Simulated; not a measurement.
# ClFH4NO2Ta: molecular dynamics

The plan is to follow the molecule's vibrations and see whether its bonds hold. The start is relaxed first. Runs: 250 steps of 0.5 fs at constant energy, with velocities drawn for 300 K; 250 steps of 0.5 fs under a Langevin thermostat at 700 K.

Method: RKS PBE/def2-SVP.

**1. The system as given**

Bond lengths: Ta1–O2 2.020 Å, O2–H3 1.010 Å, Ta1–N4 2.160 Å, N4–H5 1.060 Å, N4–H6 1.060 Å, Ta1–Cl7 2.470 Å, Ta1–F8 1.930 Å, Ta1–O9 2.020 Å, O9–H10 1.010 Å. Angles (14 of 15 angles, heavy atoms first): O2–Ta1–N4 90.0°, O2–Ta1–Cl7 90.0°, O2–Ta1–F8 120.0°, O2–Ta1–O9 120.0°, N4–Ta1–Cl7 180.0°, N4–Ta1–F8 90.0°, N4–Ta1–O9 90.0°, Cl7–Ta1–F8 90.0°, Cl7–Ta1–O9 90.0°, F8–Ta1–O9 120.0°, Ta1–O2–H3 109.5°, Ta1–N4–H5 120.0°, Ta1–N4–H6 120.0°, Ta1–O9–H10 109.5°.

Structure file:

```xyz
10

Ta    0.0000    0.0000    0.0000
O     2.0200    0.0000    0.0000
H     2.3571   -0.5308    0.7903
N     0.0000    0.0000    2.1600
H    -0.2456   -0.8845    2.6900
H     0.2456    0.8845    2.6900
Cl    0.0000    0.0000   -2.4700
F    -0.9650    1.6714    0.0000
O    -1.0100   -1.7493    0.0000
H    -1.6563   -1.7655    0.7760
```

**2. Relaxing the start**

File input.yaml:

```yaml
crystal:
  periodic: [false, false, false]
  atoms:
    - { symbol: Ta, position_ang: [0.0, 0.0, 0.0] }
    - { symbol: O, position_ang: [2.02, 0.0, 0.0] }
    - { symbol: H, position_ang: [2.3571, -0.5308, 0.7903] }
    - { symbol: "N", position_ang: [0.0, 0.0, 2.16] }
    - { symbol: H, position_ang: [-0.2456, -0.8845, 2.69] }
    - { symbol: H, position_ang: [0.2456, 0.8845, 2.69] }
    - { symbol: Cl, position_ang: [0.0, 0.0, -2.47] }
    - { symbol: F, position_ang: [-0.965, 1.6714, 0.0] }
    - { symbol: O, position_ang: [-1.01, -1.7493, 0.0] }
    - { symbol: H, position_ang: [-1.6563, -1.7655, 0.776] }
basis:
  gaussian: { orbitals: def2-SVP }
hamiltonian:
  xc: pbe
relax:
  f_tol: 0.02
  max_steps: 40
```

Started as:

```
> dft run input.yaml --threads 4 --pin off --max-ram 5120MiB --backend cpu --events-out ev --progress --plain --runs-dir out
```

Log, shortened:

```text
Warning: RAYON_NUM_THREADS=4 ignored (pool sized by the plan → 4); use --threads N
[...]
Functional definition: PBE
[...]
1337 factors; their error is unknown
[...]
mean field -22423.76897689 eV, -824.0583105241 hartree, gradient 6.9e-5 eV, S^2 0.000000; 0 other end points of the search recorded, 0 dependent functions left out
[...]
reference -22423.76904381 eV, -824.0583129835 hartree; 33, 33 occupied and 93, 93 virtual orbitals, 1337 factors
relax step   1: F+E_penalty+E_count = -22423.76897689 eV  Δ(F+E_penalty+E_count) = +0.000e0 eV  max|allowed force component| = 2.021e0 eV/Å  Δτ_max = 0.0000 Å  (31 SCF iters, accepted)
[...]
relax step   6: F+E_penalty+E_count = -22424.74028632 eV  Δ(F+E_penalty+E_count) = -5.308e-2 eV  max|allowed force component| = 1.032e0 eV/Å  Δτ_max = 0.1955 Å  (37 SCF iters, accepted)
[...]
relax step  11: F+E_penalty+E_count = -22424.99236452 eV  Δ(F+E_penalty+E_count) = -1.778e-2 eV  max|allowed force component| = 3.450e-1 eV/Å  Δτ_max = 0.1943 Å  (37 SCF iters, accepted)
[...]
relax step  16: F+E_penalty+E_count = -22425.01390265 eV  Δ(F+E_penalty+E_count) = +7.397e-4 eV  max|allowed force component| = 6.904e-1 eV/Å  Δτ_max = 0.0665 Å  (30 SCF iters, rejected (line search))
[...]
relax step  21: F+E_penalty+E_count = -22425.03750218 eV  Δ(F+E_penalty+E_count) = -7.957e-3 eV  max|allowed force component| = 9.544e-2 eV/Å  Δτ_max = 0.0836 Å  (30 SCF iters, accepted)
relax step  22: F+E_penalty+E_count = -22425.04014043 eV  Δ(F+E_penalty+E_count) = -2.638e-3 eV  max|allowed force component| = 2.395e-1 eV/Å  Δτ_max = 0.0819 Å  (31 SCF iters, accepted)
relax step  23: F+E_penalty+E_count = -22425.04169888 eV  Δ(F+E_penalty+E_count) = -1.558e-3 eV  max|allowed force component| = 1.776e-1 eV/Å  Δτ_max = 0.0284 Å  (32 SCF iters, accepted)
```

**3. More of the same log: start relaxed**

Output, continued, shortened:

```text
relax step  24: F+E_penalty+E_count = -22425.04063434 eV  Δ(F+E_penalty+E_count) = +1.065e-3 eV  max|allowed force component| = 1.736e-1 eV/Å  Δτ_max = 0.0862 Å  (31 SCF iters, rejected (line search))
[...]
relax step  27: F+E_penalty+E_count = -22425.04211835 eV  Δ(F+E_penalty+E_count) = +4.870e-3 eV  max|allowed force component| = 8.114e-1 eV/Å  Δτ_max = 0.1389 Å  (31 SCF iters, rejected (line search))
[...]
relax step  30: F+E_penalty+E_count = -22425.04844918 eV  Δ(F+E_penalty+E_count) = -3.073e-4 eV  max|allowed force component| = 1.472e-1 eV/Å  Δτ_max = 0.0244 Å  (32 SCF iters, accepted)
[...]
relax step  33: F+E_penalty+E_count = -22425.04915767 eV  Δ(F+E_penalty+E_count) = -1.304e-4 eV  max|allowed force component| = 1.652e-2 eV/Å  Δτ_max = 0.0072 Å  (33 SCF iters, accepted)
[...]
Atom 0 at     0.089255    -0.097579     0.188036 Å, force    -0.002145    -0.000254    -0.001443 eV/Å
Atom 1 at     1.899176    -0.737353    -0.029387 Å, force     0.007587    -0.002728     0.001037 eV/Å
Atom 2 at     2.640455    -0.113053     0.083080 Å, force    -0.002605    -0.000965    -0.000321 eV/Å
Atom 3 at    -0.617993     0.259507     2.005505 Å, force     0.002080     0.003006    -0.004707 eV/Å
Atom 4 at    -1.167180    -0.393952     2.570219 Å, force    -0.001489     0.000136     0.002519 eV/Å
Atom 5 at    -0.412304     1.124751     2.514241 Å, force    -0.000701     0.000765     0.003064 eV/Å
Atom 6 at    -1.191825     0.602899    -1.654796 Å, force    -0.001694    -0.000561     0.001780 eV/Å
Atom 7 at     0.873221     1.648689     0.375144 Å, force    -0.000425     0.001864     0.001126 eV/Å
Atom 8 at    -0.586078    -1.862940     0.242756 Å, force    -0.004365    -0.010666    -0.001743 eV/Å
Atom 9 at    -0.780927    -2.805168     0.341502 Å, force     0.003757     0.009403    -0.001313 eV/Å
Dipole moment:    -0.000236    -0.480922     0.619204 e Å
```

Run time: 59 s. Hardware: 4 threads of Arm Neoverse V2, shared host; peak memory 0.2 GiB.

The steps of the relaxation, one in 2:

```
step  energy from step 1 (eV)  largest force component (eV/Å)
   1                   0.0000                          2.0209
   3                  -0.7567                          1.0988
   5                  -0.9182                          1.1192
   7                  -1.0263                          1.0711
   9                  -1.1672                          0.3980
  11                  -1.2234                          0.3450
 13x                  -1.2276                          0.2373
  15                  -1.2457                          0.2405
  17                  -1.2492                          0.1950
  19                  -1.2606                          0.2335
  21                  -1.2685                          0.0954
  23                  -1.2727                          0.1776
  25                  -1.2753                          0.0531
 27x                  -1.2731                          0.8114
  29                  -1.2792                          0.1178
 31x                  -1.2775                          0.1881
  33                  -1.2802                          0.0165
  35                  -1.2803                          0.0107
```

Step 1 is the start. 7 steps were tried and not accepted (13, 16, 20, 24, 27, 31, 34; marked x where the table lists them).

After: Bond lengths: Ta1–O2 1.932 Å, O2–H3 0.976 Å, Ta1–N4 1.983 Å, N4–H5 1.023 Å, N4–H6 1.025 Å, Ta1–Cl7 2.351 Å, Ta1–F8 1.923 Å, Ta1–O9 1.891 Å, O9–H10 0.967 Å. Angles (14 of 15 angles, heavy atoms first): O2–Ta1–N4 119.8°, O2–Ta1–Cl7 121.4°, O2–Ta1–F8 86.0°, O2–Ta1–O9 91.6°, N4–Ta1–Cl7 118.1°, N4–Ta1–F8 83.8°, N4–Ta1–O9 90.8°, Cl7–Ta1–F8 91.6°, Cl7–Ta1–O9 96.1°, F8–Ta1–O9 172.1°, Ta1–O2–H3 119.1°, Ta1–N4–H5 125.6°, Ta1–N4–H6 122.4°, Ta1–O9–H10 169.9°.

**4. Run 1**

250 steps of 0.5 fs at constant energy, with velocities drawn for 300 K, from the relaxed start.

File input.yaml:

```yaml
crystal:
  periodic: [false, false, false]
  atoms:
    - { symbol: Ta, position_ang: [0.089255, -0.097579, 0.188036] }
    - { symbol: O, position_ang: [1.899176, -0.737353, -0.029387] }
    - { symbol: H, position_ang: [2.640455, -0.113053, 0.08308] }
    - { symbol: "N", position_ang: [-0.617993, 0.259507, 2.005505] }
    - { symbol: H, position_ang: [-1.16718, -0.393952, 2.570219] }
    - { symbol: H, position_ang: [-0.412304, 1.124751, 2.514241] }
    - { symbol: Cl, position_ang: [-1.191825, 0.602899, -1.654796] }
    - { symbol: F, position_ang: [0.873221, 1.648689, 0.375144] }
    - { symbol: O, position_ang: [-0.586078, -1.86294, 0.242756] }
    - { symbol: H, position_ang: [-0.780927, -2.805168, 0.341502] }
basis:
  gaussian: { orbitals: def2-SVP }
hamiltonian:
  xc: pbe
md:
  timestep: 0.5
  n_steps: 250
  ensemble: nve
  temperature: 300.0
  initial_velocities: maxwell_boltzmann
  seed: 608201
```

Started as:

```
> dft run input.yaml --threads 4 --pin off --max-ram 5120MiB --backend cpu --events-out ev --progress --plain --runs-dir out
```

Log, shortened:

```text
Warning: RAYON_NUM_THREADS=4 ignored (pool sized by the plan → 4); use --threads N
[...]
Functional definition: PBE
[...]
1337 factors; their error is unknown
[...]
mean field -22425.04924310 eV, -824.1053594398 hartree, gradient 1.0e-5 eV, S^2 0.000000; 0 other end points of the search recorded, 0 dependent functions left out
[...]
reference -22425.04930919 eV, -824.1053618683 hartree; 33, 33 occupied and 93, 93 virtual orbitals, 1337 factors
md step     0: t =     0.00 fs  T =   300.0 K  F+E_penalty+E_count = -22425.04924310 eV  E_kin = 0.310224 eV  conserved = -22424.73901911 eV  (32 SCF iters)
[...]
md step    18: t =     9.00 fs  T =   231.9 K  F+E_penalty+E_count = -22424.97870743 eV  E_kin = 0.239815 eV  conserved = -22424.73889239 eV  (33 SCF iters)
[...]
md step    36: t =    18.00 fs  T =   185.0 K  F+E_penalty+E_count = -22424.93002608 eV  E_kin = 0.191318 eV  conserved = -22424.73870762 eV  (32 SCF iters)
[...]
md step    54: t =    27.00 fs  T =   179.5 K  F+E_penalty+E_count = -22424.92408804 eV  E_kin = 0.185591 eV  conserved = -22424.73849723 eV  (32 SCF iters)
[...]
md step    72: t =    36.00 fs  T =   156.1 K  F+E_penalty+E_count = -22424.89972396 eV  E_kin = 0.161449 eV  conserved = -22424.73827509 eV  (32 SCF iters)
md step    73: t =    36.50 fs  T =   144.8 K  F+E_penalty+E_count = -22424.88761982 eV  E_kin = 0.149784 eV  conserved = -22424.73783571 eV  (32 SCF iters)
md step    74: t =    37.00 fs  T =   132.6 K  F+E_penalty+E_count = -22424.87456320 eV  E_kin = 0.137090 eV  conserved = -22424.73747313 eV  (33 SCF iters)
```

**5. The log goes on: dynamics from the start**

Output, continued, shortened:

```text
md step    75: t =    37.50 fs  T =   124.5 K  F+E_penalty+E_count = -22424.86608905 eV  E_kin = 0.128790 eV  conserved = -22424.73729857 eV  (33 SCF iters)
[...]
md step    99: t =    49.50 fs  T =   162.8 K  F+E_penalty+E_count = -22424.90688241 eV  E_kin = 0.168398 eV  conserved = -22424.73848398 eV  (33 SCF iters)
[...]
md step   123: t =    61.50 fs  T =    96.2 K  F+E_penalty+E_count = -22424.83775570 eV  E_kin = 0.099439 eV  conserved = -22424.73831685 eV  (33 SCF iters)
[...]
md step   147: t =    73.50 fs  T =    82.0 K  F+E_penalty+E_count = -22424.82190301 eV  E_kin = 0.084826 eV  conserved = -22424.73707739 eV  (33 SCF iters)
[...]
md step   171: t =    85.50 fs  T =   152.4 K  F+E_penalty+E_count = -22424.89634241 eV  E_kin = 0.157613 eV  conserved = -22424.73872896 eV  (33 SCF iters)
md step   172: t =    86.00 fs  T =   140.6 K  F+E_penalty+E_count = -22424.88364714 eV  E_kin = 0.145374 eV  conserved = -22424.73827315 eV  (34 SCF iters)
```

**6. The output, continued: dynamics from the start**

The log, continued, shortened:

```text
md step   173: t =    86.50 fs  T =   123.2 K  F+E_penalty+E_count = -22424.86489283 eV  E_kin = 0.127386 eV  conserved = -22424.73750648 eV  (34 SCF iters)
[...]
md step   192: t =    96.00 fs  T =   150.2 K  F+E_penalty+E_count = -22424.89237612 eV  E_kin = 0.155357 eV  conserved = -22424.73701949 eV  (34 SCF iters)
[...]
md step   211: t =   105.50 fs  T =   149.5 K  F+E_penalty+E_count = -22424.89172551 eV  E_kin = 0.154553 eV  conserved = -22424.73717267 eV  (33 SCF iters)
[...]
md step   230: t =   115.00 fs  T =   175.2 K  F+E_penalty+E_count = -22424.91913819 eV  E_kin = 0.181212 eV  conserved = -22424.73792643 eV  (33 SCF iters)
[...]
md step   249: t =   124.50 fs  T =   192.0 K  F+E_penalty+E_count = -22424.93731058 eV  E_kin = 0.198585 eV  conserved = -22424.73872535 eV  (33 SCF iters)
[...]
Atom 0 at     0.068240    -0.089672     0.182189 Å, force     0.901276     0.639130     0.721274 eV/Å
Atom 1 at     1.883068    -0.780740     0.069953 Å, force    -0.085959    -0.276651    -0.097671 eV/Å
Atom 2 at     2.634720    -0.167657     0.151268 Å, force    -0.000876     0.138062     0.034139 eV/Å
Atom 3 at    -0.692223     0.283358     1.975602 Å, force     0.199897    -0.037916    -0.641486 eV/Å
Atom 4 at    -1.276389    -0.320299     2.546673 Å, force    -0.173969    -0.210955     0.193295 eV/Å
Atom 5 at    -0.533292     1.193913     2.400057 Å, force     0.033575     0.286923     0.265905 eV/Å
Atom 6 at    -1.209375     0.611341    -1.593636 Å, force    -0.403394     0.184943    -0.551339 eV/Å
Atom 7 at     1.030914     1.623344     0.316633 Å, force    -0.535597    -0.729089     0.015847 eV/Å
Atom 8 at    -0.458270    -1.931119     0.177392 Å, force     0.033403     0.307546     0.038857 eV/Å
Atom 9 at     0.131026    -2.692674     0.288725 Å, force     0.031644    -0.301992     0.021179 eV/Å
Dipole moment:     0.088879    -0.310854     0.543903 e Å
```

Run time: 6.2 min. Hardware: 4 threads of Arm Neoverse V2, shared host; peak memory 0.18 GiB.

**7. The trajectory**

One step in 18; energies are changes from step 0:

```
time (fs)  T (K)  potential energy change (meV/atom)  total energy change (meV/atom)
      0.0    300                                 0.0                            0.00
      9.0    232                                 7.1                            0.01
     18.0    185                                11.9                            0.03
     27.0    179                                12.5                            0.05
     36.0    156                                15.0                            0.07
     45.0    164                                14.2                            0.08
     54.0    134                                17.2                            0.09
     63.0     98                                20.9                            0.08
     72.0    125                                18.1                            0.07
     81.0    136                                17.0                            0.07
     90.0    163                                14.2                            0.08
     99.0    183                                12.2                            0.09
    108.0    173                                13.2                            0.10
    117.0    180                                12.5                            0.11
    125.0    199                                10.5                            0.01
```

time (fs), T (K) and a bar:
```
      0.0        300 ##############################
      5.5        247 #######################
     11.0        151 ############
     16.5        140 ##########
     21.5        159 #############
     27.0        179 ###############
     32.5        149 ###########
     38.0        123 ########
     43.5        157 ############
     49.0        168 ##############
     54.5        114 #######
     60.0         63 #
     65.0         58 
     70.5        112 #######
     76.0        141 ##########
     81.5        121 ########
     87.0        111 #######
     92.5        141 ##########
     98.0        190 ################
    103.5        184 ################
    108.5        160 #############
    114.0        148 ###########
    119.5        168 ##############
    125.0        199 #################
```

**8. Snapshots as a file**

Extended XYZ, with forces in eV/Å:

```xyz
10
time_fs=15.5 T=131 dE=0.1774
Ta    0.101   -0.099    0.170   -0.556   -0.178    0.455
O     1.884   -0.751    0.034   -1.015   -1.628   -0.527
H     2.587   -0.165    0.203    2.026    1.513    0.412
N    -0.680    0.300    1.921   -0.382    0.103    1.222
H    -1.374   -0.231    2.486    0.540    0.255   -0.429
H    -0.300    1.103    2.453   -0.300   -0.226   -0.179
Cl   -1.214    0.593   -1.568   -0.491    0.314   -0.915
F     0.874    1.665    0.405    0.114   -0.341   -0.057
O    -0.595   -1.871    0.223   -0.051   -0.529    0.271
H    -0.734   -2.801    0.509    0.115    0.718   -0.253
10
time_fs=31.0 T=163 dE=0.1425
Ta    0.108   -0.102    0.158    0.819    0.256    1.285
O     1.958   -0.778    0.084   -0.057    0.612    0.021
H     2.751   -0.213    0.273   -0.724   -0.376   -0.156
N    -0.744    0.354    1.908    0.626   -0.415   -1.136
H    -1.427   -0.226    2.360   -0.579   -0.507    0.500
H    -0.519    1.188    2.431    0.115    0.525    0.272
Cl   -1.264    0.601   -1.536   -0.323    0.271   -0.828
F     0.887    1.646    0.429    0.097   -0.209   -0.129
O    -0.595   -1.860    0.215   -0.011   -0.566    0.414
H    -0.673   -2.764    0.581    0.037    0.408   -0.244
10
time_fs=47.0 T=132 dE=0.1759
Ta    0.123   -0.103    0.161   -0.620   -0.097    0.196
O     1.958   -0.783    0.117    1.239    1.285    0.288
H     2.746   -0.160    0.321   -1.638   -1.232   -0.404
N    -0.791    0.355    1.858   -0.082    0.036    0.285
H    -1.424   -0.276    2.368    0.126    0.171   -0.117
H    -0.758    1.301    2.279    0.116   -0.474   -0.144
Cl   -1.334    0.626   -1.555    0.414   -0.064   -0.050
F     0.915    1.606    0.438    0.250    0.456   -0.127
O    -0.587   -1.861    0.239    0.227    0.159    0.026
H    -0.623   -2.787    0.506   -0.031   -0.241    0.048
10
time_fs=62.5 T=110 dE=0.1970
Ta    0.130   -0.104    0.166   -1.844    0.188   -0.755
O     1.918   -0.777    0.135    0.914   -0.085    0.006
H     2.636   -0.146    0.351   -0.025   -0.172   -0.066
N    -0.827    0.324    1.809   -0.285    0.139    0.994
H    -1.443   -0.279    2.379    0.270    0.195   -0.318
H    -0.743    1.266    2.210    0.041   -0.104    0.084
Cl   -1.377    0.647   -1.579    0.816   -0.281    0.382
F     0.968    1.610    0.430   -0.071    0.017   -0.137
O    -0.551   -1.873    0.273    0.233    0.912   -0.354
H    -0.610   -2.815    0.394   -0.048   -0.809    0.164
10
time_fs=78.0 T=90 dE=0.2198
Ta    0.116   -0.102    0.165   -0.085    0.845    0.194
O     1.955   -0.789    0.146   -2.423   -1.434   -0.559
H     2.676   -0.227    0.319    1.933    1.601    0.435
N    -0.852    0.326    1.844    0.784   -0.106   -0.833
H    -1.465   -0.331    2.300   -0.438   -0.433    0.389
H    -0.661    1.146    2.404    0.073    0.508    0.327
Cl   -1.369    0.651   -1.580    0.743   -0.316    0.382
F     1.011    1.614    0.406   -0.459   -0.552   -0.120
O    -0.495   -1.878    0.275   -0.170    0.036   -0.282
H    -0.577   -2.831    0.398    0.042   -0.151    0.066
10
time_fs=94.0 T=188 dE=0.1167
Ta    0.100   -0.091    0.165    0.200   -0.484    0.520
O     1.947   -0.799    0.143   -0.522    0.176   -0.147
H     2.649   -0.127    0.222    0.000    0.027    0.004
N    -0.818    0.322    1.877    0.127    0.125    0.547
H    -1.477   -0.359    2.292    0.275    0.303   -0.078
H    -0.593    1.088    2.550   -0.168   -0.539   -0.621
Cl   -1.313    0.635   -1.559    0.162   -0.054   -0.196
F     1.008    1.569    0.368    0.095    0.444    0.054
O    -0.461   -1.898    0.241   -0.224   -0.506    0.097
H    -0.411   -2.842    0.497    0.055    0.509   -0.180
10
time_fs=109.5 T=143 dE=0.1642
Ta    0.085   -0.086    0.171   -0.348   -0.859    0.335
O     1.882   -0.786    0.119    2.023    1.320   -0.170
H     2.578   -0.029    0.125   -1.293   -1.572    0.046
N    -0.751    0.292    1.902   -0.224   -0.053    0.398
H    -1.416   -0.306    2.403    0.071   -0.041   -0.053
H    -0.529    1.124    2.446    0.052    0.257    0.144
Cl   -1.248    0.617   -1.552   -0.458    0.243   -0.841
F     1.012    1.569    0.336    0.211    0.601    0.117
O    -0.460   -1.920    0.202    0.245   -0.514    0.301
H    -0.094   -2.791    0.486   -0.279    0.618   -0.278
10
time_fs=125.0 T=199 dE=0.1047
Ta    0.068   -0.090    0.182    0.901    0.639    0.721
O     1.883   -0.781    0.070   -0.086   -0.277   -0.098
H     2.635   -0.168    0.151   -0.001    0.138    0.034
N    -0.692    0.283    1.976    0.200   -0.038   -0.641
H    -1.276   -0.320    2.547   -0.174   -0.211    0.193
H    -0.533    1.194    2.400    0.034    0.287    0.266
Cl   -1.209    0.611   -1.594   -0.403    0.185   -0.551
F     1.031    1.623    0.317   -0.536   -0.729    0.016
O    -0.458   -1.931    0.177    0.033    0.307    0.039
H     0.131   -2.693    0.289    0.032   -0.302    0.021
```

Reading of run 1. The temperature starts at 300 K and averages 143 K in the second half, where it ranges from 56 to 201 K; a mean near half the start is what vibrations about a minimum give, since they share energy equally between motion and strain. The total energy strays from its start by at most 0.24 meV/atom, 1.6 % of the mean kinetic energy, so a step of 0.5 fs is short enough over this time. The bonding pattern survives the run.

[end of part 1 of 2]
